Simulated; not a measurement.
# 96-atom supercell of fluorite SrCl2

Wanted: energy, pressure and frontier levels of the defect-free cell (PBEsol, HSE06 and r²SCAN).

All numbers are computed with an electronic-structure code (PAW, plane waves).

### Step 1. The starting cell

96 atoms (64 Cl, 32 Sr); a = 13.816 Å, b = 13.816 Å, c = 13.816 Å, α = 90.00°, β = 90.00°, γ = 90.00°.

Plan of the steps: (2) PBEsol single point at the single k point (¼, ¼, ¼), on 1 × NVIDIA GB300 Max-Q with 8 threads of Arm Neoverse-V2; (3) HSE06 single point at the single k point (¼, ¼, ¼), on 1 × NVIDIA GB300 Max-Q with 8 threads of Arm Neoverse-V2; (4) r²SCAN single point at the single k point (¼, ¼, ¼), on 1 × NVIDIA GB300 Max-Q with 8 threads of Arm Neoverse-V2.

### Step 2. PBEsol on the given atoms

The input, in.yaml:

```yaml
crystal:
  lattice:
    - [13.816216, 0.000000, 0.000000]
    - [0.000000, 13.816216, 0.000000]
    - [0.000000, 0.000000, 13.816216]
  atoms:
    - { symbol: Cl, position: [0.375000, 0.125000, 0.125000] }
    - { symbol: Cl, position: [0.375000, 0.125000, 0.625000] }
    - { symbol: Cl, position: [0.375000, 0.625000, 0.125000] }
    - { symbol: Cl, position: [0.375000, 0.625000, 0.625000] }
    - { symbol: Cl, position: [0.875000, 0.125000, 0.125000] }
    - { symbol: Cl, position: [0.875000, 0.125000, 0.625000] }
    - { symbol: Cl, position: [0.875000, 0.625000, 0.125000] }
    - { symbol: Cl, position: [0.875000, 0.625000, 0.625000] }
    - { symbol: Cl, position: [0.125000, 0.375000, 0.125000] }
    - { symbol: Cl, position: [0.125000, 0.375000, 0.625000] }
    - { symbol: Cl, position: [0.125000, 0.875000, 0.125000] }
    - { symbol: Cl, position: [0.125000, 0.875000, 0.625000] }
    - { symbol: Cl, position: [0.625000, 0.375000, 0.125000] }
    - { symbol: Cl, position: [0.625000, 0.375000, 0.625000] }
    - { symbol: Cl, position: [0.625000, 0.875000, 0.125000] }
    - { symbol: Cl, position: [0.625000, 0.875000, 0.625000] }
    - { symbol: Cl, position: [0.125000, 0.125000, 0.375000] }
    - { symbol: Cl, position: [0.125000, 0.125000, 0.875000] }
    - { symbol: Cl, position: [0.125000, 0.625000, 0.375000] }
    - { symbol: Cl, position: [0.125000, 0.625000, 0.875000] }
    - { symbol: Cl, position: [0.625000, 0.125000, 0.375000] }
    - { symbol: Cl, position: [0.625000, 0.125000, 0.875000] }
    - { symbol: Cl, position: [0.625000, 0.625000, 0.375000] }
    - { symbol: Cl, position: [0.625000, 0.625000, 0.875000] }
    - { symbol: Cl, position: [0.125000, 0.125000, 0.125000] }
    - { symbol: Cl, position: [0.125000, 0.125000, 0.625000] }
    - { symbol: Cl, position: [0.125000, 0.625000, 0.125000] }
    - { symbol: Cl, position: [0.125000, 0.625000, 0.625000] }
    - { symbol: Cl, position: [0.625000, 0.125000, 0.125000] }
    - { symbol: Cl, position: [0.625000, 0.125000, 0.625000] }
    - { symbol: Cl, position: [0.625000, 0.625000, 0.125000] }
    - { symbol: Cl, position: [0.625000, 0.625000, 0.625000] }
    - { symbol: Cl, position: [0.375000, 0.375000, 0.375000] }
    - { symbol: Cl, position: [0.375000, 0.375000, 0.875000] }
    - { symbol: Cl, position: [0.375000, 0.875000, 0.375000] }
    - { symbol: Cl, position: [0.375000, 0.875000, 0.875000] }
    - { symbol: Cl, position: [0.875000, 0.375000, 0.375000] }
    - { symbol: Cl, position: [0.875000, 0.375000, 0.875000] }
    - { symbol: Cl, position: [0.875000, 0.875000, 0.375000] }
    - { symbol: Cl, position: [0.875000, 0.875000, 0.875000] }
    - { symbol: Cl, position: [0.375000, 0.375000, 0.125000] }
    - { symbol: Cl, position: [0.375000, 0.375000, 0.625000] }
    - { symbol: Cl, position: [0.375000, 0.875000, 0.125000] }
    - { symbol: Cl, position: [0.375000, 0.875000, 0.625000] }
    - { symbol: Cl, position: [0.875000, 0.375000, 0.125000] }
    - { symbol: Cl, position: [0.875000, 0.375000, 0.625000] }
    - { symbol: Cl, position: [0.875000, 0.875000, 0.125000] }
    - { symbol: Cl, position: [0.875000, 0.875000, 0.625000] }
    - { symbol: Cl, position: [0.375000, 0.125000, 0.375000] }
    - { symbol: Cl, position: [0.375000, 0.125000, 0.875000] }
    - { symbol: Cl, position: [0.375000, 0.625000, 0.375000] }
    - { symbol: Cl, position: [0.375000, 0.625000, 0.875000] }
    - { symbol: Cl, position: [0.875000, 0.125000, 0.375000] }
    - { symbol: Cl, position: [0.875000, 0.125000, 0.875000] }
    - { symbol: Cl, position: [0.875000, 0.625000, 0.375000] }
    - { symbol: Cl, position: [0.875000, 0.625000, 0.875000] }
    - { symbol: Cl, position: [0.125000, 0.375000, 0.375000] }
    - { symbol: Cl, position: [0.125000, 0.375000, 0.875000] }
    - { symbol: Cl, position: [0.125000, 0.875000, 0.375000] }
    - { symbol: Cl, position: [0.125000, 0.875000, 0.875000] }
    - { symbol: Cl, position: [0.625000, 0.375000, 0.375000] }
    - { symbol: Cl, position: [0.625000, 0.375000, 0.875000] }
    - { symbol: Cl, position: [0.625000, 0.875000, 0.375000] }
    - { symbol: Cl, position: [0.625000, 0.875000, 0.875000] }
    - { symbol: Sr, position: [0.000000, 0.000000, 0.000000] }
    - { symbol: Sr, position: [0.000000, 0.000000, 0.500000] }
    - { symbol: Sr, position: [0.000000, 0.500000, 0.000000] }
    - { symbol: Sr, position: [0.000000, 0.500000, 0.500000] }
    - { symbol: Sr, position: [0.500000, 0.000000, 0.000000] }
    - { symbol: Sr, position: [0.500000, 0.000000, 0.500000] }
    - { symbol: Sr, position: [0.500000, 0.500000, 0.000000] }
    - { symbol: Sr, position: [0.500000, 0.500000, 0.500000] }
    - { symbol: Sr, position: [0.250000, 0.250000, 0.000000] }
    - { symbol: Sr, position: [0.250000, 0.250000, 0.500000] }
    - { symbol: Sr, position: [0.250000, 0.750000, 0.000000] }
    - { symbol: Sr, position: [0.250000, 0.750000, 0.500000] }
    - { symbol: Sr, position: [0.750000, 0.250000, 0.000000] }
    - { symbol: Sr, position: [0.750000, 0.250000, 0.500000] }
    - { symbol: Sr, position: [0.750000, 0.750000, 0.000000] }
    - { symbol: Sr, position: [0.750000, 0.750000, 0.500000] }
    - { symbol: Sr, position: [0.250000, 0.000000, 0.250000] }
    - { symbol: Sr, position: [0.250000, 0.000000, 0.750000] }
    - { symbol: Sr, position: [0.250000, 0.500000, 0.250000] }
    - { symbol: Sr, position: [0.250000, 0.500000, 0.750000] }
    - { symbol: Sr, position: [0.750000, 0.000000, 0.250000] }
    - { symbol: Sr, position: [0.750000, 0.000000, 0.750000] }
    - { symbol: Sr, position: [0.750000, 0.500000, 0.250000] }
    - { symbol: Sr, position: [0.750000, 0.500000, 0.750000] }
    - { symbol: Sr, position: [0.000000, 0.250000, 0.250000] }
    - { symbol: Sr, position: [0.000000, 0.250000, 0.750000] }
    - { symbol: Sr, position: [0.000000, 0.750000, 0.250000] }
    - { symbol: Sr, position: [0.000000, 0.750000, 0.750000] }
    - { symbol: Sr, position: [0.500000, 0.250000, 0.250000] }
    - { symbol: Sr, position: [0.500000, 0.250000, 0.750000] }
    - { symbol: Sr, position: [0.500000, 0.750000, 0.250000] }
    - { symbol: Sr, position: [0.500000, 0.750000, 0.750000] }
  symmetry: { detect: false }
kpoints:
  mp_grid: { grid: [1, 1, 1], shift: [0.25, 0.25, 0.25] }
hamiltonian:
  xc: pbesol
scf:
  occupations: { method: fermi_dirac, width: 0.01 }
output:
  forces: true
  eigenvalues: true
  stress: true
  populations: true
  eigenstates: { kpoints: [[0.25, 0.25, 0.25]], e_range: [-6.0, 6.0], localisation: true }
```

On the command line:

```sh
> dft run in.yaml --threads 8 --pin off --max-ram 118750MiB --runs-dir r --events-out ev --progress --plain --backend cuda --devices 0,
```

From the report of the run (the log itself wasn't saved):

```tsv
item	value
plane waves	51627
k points	1
bands	480
electrons	768
SCF iterations	7
free energy (eV)	-179883.7622
E at zero smearing (eV)	-179883.7622
Fermi energy (eV)	6.009
largest force (eV/Å)	0.000 on atom 1
pressure (GPa)	0.00
```

Run time: 21 s. Hardware: 1 × NVIDIA GB300 Max-Q with 8 threads of Arm Neoverse-V2, shared host; peak host memory 4.6 GiB.

Top filled level 3.170 eV, lowest empty level 8.848 eV: 5.68 eV apart at the single k point (¼, ¼, ¼).

The states next to the gap (eigenstates.tsv), from the top filled level:

```tsv
level (eV)	spin	filling	atoms sharing it	main element	its share	largest atom
-0.08	both	2.00	51.8	Cl	0.97	–
-0.08	both	2.00	51.2	Cl	0.97	–
0.00	both	2.00	67.2	Cl	0.97	–
0.00	both	2.00	67.2	Cl	0.97	–
0.00	both	2.00	67.2	Cl	0.97	–
5.68	both	0.00	86.2	Cl	0.54	–
5.68	both	0.00	86.3	Cl	0.54	–
5.68	both	0.00	87.0	Cl	0.54	–
```

### Step 3. Single point with HSE06

in.yaml: that of step 2 with these lines changed.

```diff
@@ -106,3 +106,3 @@
 hamiltonian:
-  xc: pbesol
+  xc: hse06
 scf:
@@ -112,3 +112,2 @@
   eigenvalues: true
-  stress: true
   populations: true
```

On the command line:

```sh
> dft run in.yaml --threads 8 --pin off --max-ram 118750MiB --runs-dir r --events-out ev --progress --plain --backend cuda --devices 0,
```

The log of this run was not kept. Its report gave:

```tsv
item	value
plane waves	51627
k points	1
bands	480
electrons	768
SCF iterations	13
outer exchange loops	2
free energy (eV)	-182877.2265
E at zero smearing (eV)	-182877.2265
Fermi energy (eV)	5.897
largest force (eV/Å)	0.000 on atom 1
```

Run time: 1.9 min. Hardware: 1 × NVIDIA GB300 Max-Q with 8 threads of Arm Neoverse-V2, shared host; peak host memory 7.6 GiB.

Spacing of the frontier levels at the single k point (¼, ¼, ¼): 7.16 eV (2.318 to 9.476 eV).

The states next to the gap (eigenstates.tsv), from the top filled level:

```tsv
level (eV)	spin	filling	atoms sharing it	main element	its share	largest atom
-0.08	both	2.00	53.4	Cl	0.97	–
-0.08	both	2.00	56.5	Cl	0.97	–
0.00	both	2.00	67.1	Cl	0.98	–
0.00	both	2.00	67.1	Cl	0.98	–
0.00	both	2.00	67.1	Cl	0.98	–
7.16	both	0.00	87.9	Cl	0.56	–
7.16	both	0.00	88.6	Cl	0.56	–
7.16	both	0.00	89.8	Cl	0.56	–
```

### Step 4. r²SCAN single point

in.yaml: that of step 3 with these lines changed.

```diff
@@ -106,3 +106,3 @@
 hamiltonian:
-  xc: hse06
+  xc: r2scan
 scf:
```

On the command line:

```sh
> dft run in.yaml --threads 8 --pin off --max-ram 118750MiB --runs-dir r --events-out ev --progress --plain --backend cuda --devices 0,
```

Log:

```text
Pseudopotentials: kind: paw
Functional definition: r2SCAN
  parameter k0 = 0.174
  parameter k1 = 0.065
  parameter a1 = 4.9479
  exchange = r2scan_x(k0 = k0, k1 = k1, a1 = a1)
  correlation = r2scan_c
Crystal: 96 atoms, lattice volume = 2637.347 Å³
Basis set: ecut = 500 eV, 67043 PW (Γ), exchange–correlation on 432×432×432 points (64 copies of the dense FFT grid, shifted against one another)
Bands: 480, of which v1, the nominal top of the filled ones, is band 384 counted from 1 (383 counted from 0)
Symmetry: 1 space group operations
k-points: 1
Non-local potential: Cl, projectors of the file, l = 0: 2, l = 1: 2, l = 2: 2
Non-local potential: Sr, projectors of the file, l = 0: 3, l = 1: 2, l = 2: 2
PAW form: soft (Blöchl's): semilocal exchange-correlation on the pseudo side does not see the compensation charge
PAW frozen core: Cl, regenerated for the run's functional (the file was generated under x = pbe(κ = 0.804, μ = 0.2195149727645171), c = pbe(β = 0.06672455060314922))
PAW frozen core: Sr, regenerated for the run's functional (the file was generated under x = pbe(κ = 0.804, μ = 0.2195149727645171), c = pbe(β = 0.06672455060314922))
PAW one-centre angular grid: Cl, 302 points (default); XC on 160 Gauss nodes
PAW one-centre angular grid: Sr, 302 points (default); XC on 160 Gauss nodes
Initial density: superposition of atomic densities (neutral atoms: chi_scale 0, normalization atom), corrected by the library's trained network
Initial wavefunctions: pseudopotential atomic-orbital guess
Functional: x = r2scan, c = r2scan; τ floored in thin density (d = 2e-4 eV/Å³)
SCF iter   1: F=—  HF=-183380.892999 eV  |F-HF|=—  |Δ(HF+E_count)|=         —  Δρ=4.00e-3  dr2=2.38e-1  dr2_τ=2.79e-1  ethr=1.77e-3  ⟨swp⟩=12.0  Hψ=3089  notcnv=0  defer=37
preconditioner: auto → Resta (q_TF=auto, 2.221 Å⁻¹)  ε∞=2.7  [insulator: Δε(μ)=6.359 eV  Ē_g=14.729 eV  σ=0.010 eV  W_gap=1.00  n_scr=460 (ndim 8)  ℏωp=19.2 eV  f_vac=0.084  D(μ)=0.00/eV (n_scr^D=0)  ε∞_Penn≈2.7]
SCF iter   2: F=—  HF=-183382.454187 eV  |F-HF|=—  |Δ(HF+E_count)|=    1.56e0  Δρ=2.26e-3  dr2=8.39e-2  dr2_τ=3.87e-3  ethr=3.10e-5  ⟨swp⟩=3.0  Hψ=944  notcnv=0  defer=92
SCF iter   3: F=—  HF=-183382.445319 eV  |F-HF|=—  |Δ(HF+E_count)|=   8.87e-3  Δρ=4.21e-4  dr2=4.02e-3  dr2_τ=1.94e-3  ethr=1.09e-5  ⟨swp⟩=3.0  Hψ=747  notcnv=0  defer=92
[... 1 line left out ...]
SCF iter   5: F=—  HF=-183382.450430 eV  |F-HF|=—  |Δ(HF+E_count)|=   9.08e-3  Δρ=2.10e-5  dr2=1.71e-5  dr2_τ=2.15e-6  ethr=4.32e-8  ⟨swp⟩=2.0  Hψ=772  notcnv=0  defer=92
SCF iter   6: F=—  HF=-183382.450156 eV  |F-HF|=—  |Δ(HF+E_count)|=   2.74e-4  Δρ=5.12e-6  dr2=8.86e-7  dr2_τ=4.76e-7  ethr=2.22e-9  ⟨swp⟩=2.0  Hψ=771  notcnv=0  defer=92
SCF iter   7: F=-183382.450156 eV  HF=-183382.450156 eV  |F-HF|=4.44e-8  |Δ(HF+E_count)|=   2.23e-7  Δρ=1.02e-6  dr2=3.49e-8  dr2_τ=1.45e-8  ethr=1.30e-11  ⟨swp⟩=21.0  Hψ=4012  notcnv=0
SCF 1 converged in 7 iterations: F = -183382.450156 eV  dr2 = 3.49e-8
NSCF: frozen V_eff on 1 k-points
SCF converged after 7 iterations
Free energy (F): -183382.450156 eV
Harris-Foulkes:  -183382.450156 eV  (|F-HF|=4.44e-8)
Internal energy: -183382.450156 eV  (E = F + TS)
E sigma→0 (E₀):  -183382.450156 eV
Fermi energy:    6.026922 eV
--- Per-component energies (eV) ---
  E_band       = -4994.031377
  E_kinetic    = 18217.873980
  E_local      = -37183.852694  (includes V_loc(G=0)·N_el)
  E_nonlocal   = 8253.372589
  E_hartree    = 10193.013906
  E_xc         = -11960.316807
  E_vxc        = -14385.191476  (∫ρ·V_xc dr)
  E_paw        = -129562.267311  (= ΣΔE_a)
  E_vpaw       = -1034.265931  (= ΣTr[D̂ρ^β])
  E_aug_tail   = 0.002264  (compensation charges beyond the density's cutoff)
  E_vtau       = 751.992113  (kinetic-family band-sum trace: ∫τ·v_τ [+ j·A + Jᵃ·Aᵃ] dr)
  E_ewald      = -41326.872881
  E_core_change = -13.403203  (= ΣΔE_core)
  E_smearing   = -0.000000  (= −TS)
  E_closure    = 0.000000  (closes the sum)
  Σ components = -183382.450156   (vs F -183382.450156, Δ=0.00e0)
--- Forces (eV/Å), atoms counted from 1 ---
[... 59 lines left out ...]
  atom  60  Cl    -0.00000660    -0.00001292    -0.00001029
  atom  61  Cl    -0.00000849    -0.00001331    -0.00001262
  atom  62  Cl    -0.00000862    -0.00001586    -0.00001244
  atom  63  Cl    -0.00000973    -0.00001300    -0.00001288
  atom  64  Cl    -0.00001024    -0.00000991    -0.00001221
  atom  65  Sr    -0.00000163    -0.00000095    -0.00000023
  atom  66  Sr    -0.00000088     0.00000002     0.00000131
  atom  67  Sr    -0.00000002     0.00000088     0.00000112
  atom  68  Sr    -0.00000077    -0.00000080    -0.00000053
  atom  69  Sr    -0.00000040     0.00000044    -0.00000000
  atom  70  Sr     0.00000041    -0.00000010     0.00000022
  atom  71  Sr    -0.00000098     0.00000024     0.00000022
  atom  72  Sr     0.00000030     0.00000007    -0.00000011
  atom  73  Sr     0.00000068     0.00000050     0.00000009
  atom  74  Sr     0.00000172     0.00000039    -0.00000135
  atom  75  Sr     0.00000060    -0.00000061    -0.00000042
  atom  76  Sr     0.00000376     0.00000015    -0.00000259
  atom  77  Sr    -0.00000173    -0.00000037     0.00000022
  atom  78  Sr    -0.00000149    -0.00000065    -0.00000116
  atom  79  Sr    -0.00000016     0.00000140    -0.00000108
  atom  80  Sr    -0.00000222     0.00000100    -0.00000089
  atom  81  Sr    -0.00000093    -0.00000015    -0.00000076
  atom  82  Sr    -0.00000211     0.00000157     0.00000093
  atom  83  Sr    -0.00000181    -0.00000162    -0.00000107
  atom  84  Sr    -0.00000113    -0.00000086     0.00000228
  atom  85  Sr     0.00000004     0.00000144    -0.00000054
  atom  86  Sr     0.00000167     0.00000048    -0.00000060
  atom  87  Sr     0.00000111    -0.00000075    -0.00000124
  atom  88  Sr     0.00000131     0.00000017     0.00000064
  atom  89  Sr     0.00000070    -0.00000038     0.00000060
  atom  90  Sr     0.00000229    -0.00000053     0.00000007
  atom  91  Sr     0.00000056    -0.00000088    -0.00000136
  atom  92  Sr    -0.00000063     0.00000015     0.00000144
  atom  93  Sr    -0.00000076    -0.00000099     0.00000027
  atom  94  Sr     0.00000063     0.00000031     0.00000008
  atom  95  Sr     0.00000053    -0.00000140    -0.00000021
  atom  96  Sr     0.00000159    -0.00000098    -0.00000073
  max |Σ_I F_I| component: 9.85e-6 eV/Å
--- Band table (eV) ---
[... 1 line left out ...]
--- Löwdin populations: 96 sites ---
  site symbol       q [e]
     0     Cl      7.7419
     1     Cl      7.7419
     2     Cl      7.7419
     3     Cl      7.7419
     4     Cl      7.7419
     5     Cl      7.7419
     6     Cl      7.7419
     7     Cl      7.7419
     8     Cl      7.7419
     9     Cl      7.7419
    10     Cl      7.7419
    11     Cl      7.7419
    12     Cl      7.7419
    13     Cl      7.7419
    14     Cl      7.7419
    15     Cl      7.7419
    16     Cl      7.7419
    17     Cl      7.7419
    18     Cl      7.7419
    19     Cl      7.7419
    20     Cl      7.7419
    21     Cl      7.7419
    22     Cl      7.7419
    23     Cl      7.7419
    24     Cl      7.7419
    25     Cl      7.7419
    26     Cl      7.7419
    27     Cl      7.7419
    28     Cl      7.7419
    29     Cl      7.7419
    30     Cl      7.7419
    31     Cl      7.7419
    32     Cl      7.7419
    33     Cl      7.7419
    34     Cl      7.7419
    35     Cl      7.7419
    36     Cl      7.7419
    37     Cl      7.7419
    38     Cl      7.7419
    39     Cl      7.7419
    40     Cl      7.7419
    41     Cl      7.7419
    42     Cl      7.7419
    43     Cl      7.7419
    44     Cl      7.7419
    45     Cl      7.7419
    46     Cl      7.7419
    47     Cl      7.7419
    48     Cl      7.7419
    49     Cl      7.7419
    50     Cl      7.7419
    51     Cl      7.7419
    52     Cl      7.7419
    53     Cl      7.7419
    54     Cl      7.7419
    55     Cl      7.7419
    56     Cl      7.7419
    57     Cl      7.7419
    58     Cl      7.7419
    59     Cl      7.7419
    60     Cl      7.7419
    61     Cl      7.7419
    62     Cl      7.7419
    63     Cl      7.7419
    64     Sr      8.3390
    65     Sr      8.3390
    66     Sr      8.3390
    67     Sr      8.3390
    68     Sr      8.3390
    69     Sr      8.3390
    70     Sr      8.3390
    71     Sr      8.3390
    72     Sr      8.3390
    73     Sr      8.3390
    74     Sr      8.3390
    75     Sr      8.3390
    76     Sr      8.3390
    77     Sr      8.3390
    78     Sr      8.3390
    79     Sr      8.3390
    80     Sr      8.3390
    81     Sr      8.3390
    82     Sr      8.3390
    83     Sr      8.3390
    84     Sr      8.3390
    85     Sr      8.3390
    86     Sr      8.3390
    87     Sr      8.3390
    88     Sr      8.3390
    89     Sr      8.3390
    90     Sr      8.3390
    91     Sr      8.3390
    92     Sr      8.3390
    93     Sr      8.3390
    94     Sr      8.3390
    95     Sr      8.3390
  spilling = 0.007378 (of n_electrons = 768.000000)
```

Wall time 32 s (1 × NVIDIA GB300 Max-Q with 8 threads of Arm Neoverse-V2, shared host); peak host memory 8.2 GiB.

At the single k point (¼, ¼, ¼) the filled levels end at 2.876 eV and the empty ones begin at 9.178 eV, a spacing of 6.30 eV.

The states next to the gap (eigenstates.tsv), from the top filled level:

```tsv
level (eV)	spin	filling	atoms sharing it	main element	its share	largest atom
-0.08	both	2.00	54.2	Cl	0.97	–
-0.08	both	2.00	55.8	Cl	0.97	–
0.00	both	2.00	67.0	Cl	0.98	–
0.00	both	2.00	67.1	Cl	0.98	–
0.00	both	2.00	67.1	Cl	0.98	–
6.30	both	0.00	86.8	Cl	0.56	–
6.30	both	0.00	87.5	Cl	0.56	–
6.30	both	0.00	89.0	Cl	0.56	–
```

### Step 5. Outcome

| level | time | top filled to lowest empty (eV) | energy (eV/atom) | pressure (GPa) |
| --- | --- | --- | --- | --- |
| PBEsol | 21 s (GPU) | 5.68 | -1873.7892 | 0.00 |
| HSE06 | 1.9 min (GPU) | 7.16 | -1904.9711 | - |
| r²SCAN | 32 s (GPU) | 6.30 | -1910.2339 | - |

**Reading.** At the same k points, PBEsol gives a spacing 1.48 eV smaller and r²SCAN gives a spacing 0.86 eV smaller than the 7.16 eV of HSE06. The price of HSE06 is about 5.4 times the time of PBEsol here. With one k point the spacing samples only the states that fold onto it, so it can exceed the gap over the zone.
